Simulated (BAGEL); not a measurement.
# Br2 (SMILES BrBr): HF/3-21G (density fitting with cc-pvqz-jkfit)

Aim: the vertical ionisation energy of Br2 at HF/3-21G (density fitting with cc-pvqz-jkfit), from 2 runs. 

The results are computed with BAGEL 1.2.2.

11 further runs of the same task are left out: 11 set aside as unsound or not needed.

## 1. The system as given

Br2: 2 atoms, total charge 0, spin state singlet. SMILES: `BrBr`. The shape is that of a PBE0-D4/def2-TZVP optimisation.

Bond lengths: Br1–Br2 2.281 Å.

## 2. The energy at HF/3-21G (density fitting with cc-pvqz-jkfit)

job.json reads:

```json
{ "bagel" : [

{
  "title" : "molecule",
  "basis" : "3-21g",
  "df_basis" : "cc-pvqz-jkfit",
  "angstrom" : "true",
  "geometry" : [
    { "atom" : "Br", "xyz" : [    0.972980,   -0.325390,    0.498520 ] },
    { "atom" : "Br", "xyz" : [   -0.972980,    0.325390,   -0.498520 ] }
  ]
},
{ "title" : "hf" },
{ "title" : "print", "file" : "orbitals.molden", "orbitals" : "true" }

]}
```

On the command line:

```console
$ BAGEL_NUM_THREADS=1 BAGEL job.json > job.out
```

The program printed:

```text
* using 1 threads per process

  ===============================================================
  ===============================================================

  *** Geometry ***

  { "atom" : "Br", "xyz" : [      1.838666,     -0.614898,      0.942066 ] },
  { "atom" : "Br", "xyz" : [     -1.838666,      0.614898,     -0.942066 ] },

  Number of auxiliary basis functions:      436

  Since a DF basis is specified, we compute 2- and 3-index integrals:
    o Being stored without compression. Storage requirement is 0.007 GB

  Number of basis functions:       44
  Number of electrons      :       70

    * METHOD: MOLECULE                             0.13

  *** RHF ***

  === Nuclear Repulsion ===
   284.1537568455

      * DIIS with orbital gradients will be used.

  === RHF iteration (3-21g) ===
      0      -5120.06234583          0.00343172           0.04
      1      -5120.06829991          0.00046603           0.04
      2      -5120.06847814          0.00005343           0.04
      3      -5120.06848070          0.00000515           0.04
      4      -5120.06848074          0.00000075           0.04
      5      -5120.06848074          0.00000004           0.04
      6      -5120.06848074          0.00000000           0.04
    * SCF iteration converged.

    * Permanent dipole moment:
           (    0.000000,    -0.000000,     0.000000) a.u.

    * METHOD: HF                                   0.37

    * METHOD: PRINT                                0.01

  ===============================================================
```

Wall time 0.62 s (1 thread of Arm Neoverse V1, shared host); peak memory 0.14 GiB.

## 3. The doublet cation, same level

input.json reads:

```json
{ "bagel" : [

{
  "title" : "molecule",
  "basis" : "3-21g",
  "df_basis" : "cc-pvqz-jkfit",
  "angstrom" : true,
  "geometry" : [
    { "atom" : "Br", "xyz" : [       0.972980,      -0.325390,       0.498520 ] },
    { "atom" : "Br", "xyz" : [      -0.972980,       0.325390,      -0.498520 ] }
  ]
},

{
  "title" : "uhf",
  "charge" : 1,
  "nopen" : 1
},

{
  "title" : "print",
  "file" : "orbitals.molden",
  "orbitals" : true
}

]}
```

On the command line:

```console
$ BAGEL_NUM_THREADS=1 BAGEL input.json > input.out
```

The program printed:

```text
* using 1 threads per process

  ===============================================================
  ===============================================================

  *** Geometry ***

  { "atom" : "Br", "xyz" : [      1.838666,     -0.614898,      0.942066 ] },
  { "atom" : "Br", "xyz" : [     -1.838666,      0.614898,     -0.942066 ] },

  Number of auxiliary basis functions:      436

  Since a DF basis is specified, we compute 2- and 3-index integrals:
    o Being stored without compression. Storage requirement is 0.007 GB

  Number of basis functions:       44
  Number of electrons      :       70

    * METHOD: MOLECULE                             0.13

  *** Open-shell HF ***

  === Nuclear Repulsion ===
   284.1537568455

      * DIIS with orbital gradients will be used.

  === UHF iteration (3-21g) ===
      0      -5119.65856392          0.01225163           0.09
      1      -5119.68378488          0.00138134           0.08
      2      -5119.68437963          0.00023608           0.09
      3      -5119.68442815          0.00004060           0.09
      4      -5119.68443337          0.00000877           0.09
      5      -5119.68443405          0.00000162           0.10
      6      -5119.68443408          0.00000014           0.11
      7      -5119.68443409          0.00000002           0.07
      8      -5119.68443409          0.00000001           0.07
    * SCF iteration converged.

    * S^2 (UHF) is 0.7541

    * Permanent dipole moment:
           (    0.000000,    -0.000000,     0.000000) a.u.

    * METHOD: UHF                                  0.88

    * METHOD: PRINT                                0.01

  ===============================================================
```

Run time: 1.1 s. Hardware: 1 thread of Arm Neoverse V1, shared host; peak memory 0.14 GiB.

## 4. Summary of results

At HF/3-21G (density fitting with cc-pvqz-jkfit):

| quantity | value |
| --- | --- |
| singlet Br2: total energy | -5120.06848 Eh |
| singlet Br2: dipole moment | 0.00 D |
| singlet Br2: HOMO energy | -10.89 eV |
| singlet Br2: LUMO energy | 0.24 eV |
| singlet Br2: HOMO–LUMO gap | 11.13 eV |
| doublet cation: total energy | -5119.68443 Eh |
| doublet cation: ⟨S²⟩ | 0.754 |
| vertical ionisation energy (to the doublet cation) | 10.450 eV |

What this shows: The vertical ionisation energy comes to 10.45 eV (241 kcal/mol). The negative HOMO energy of the first species, 10.89 eV, lies 0.44 eV above that difference.
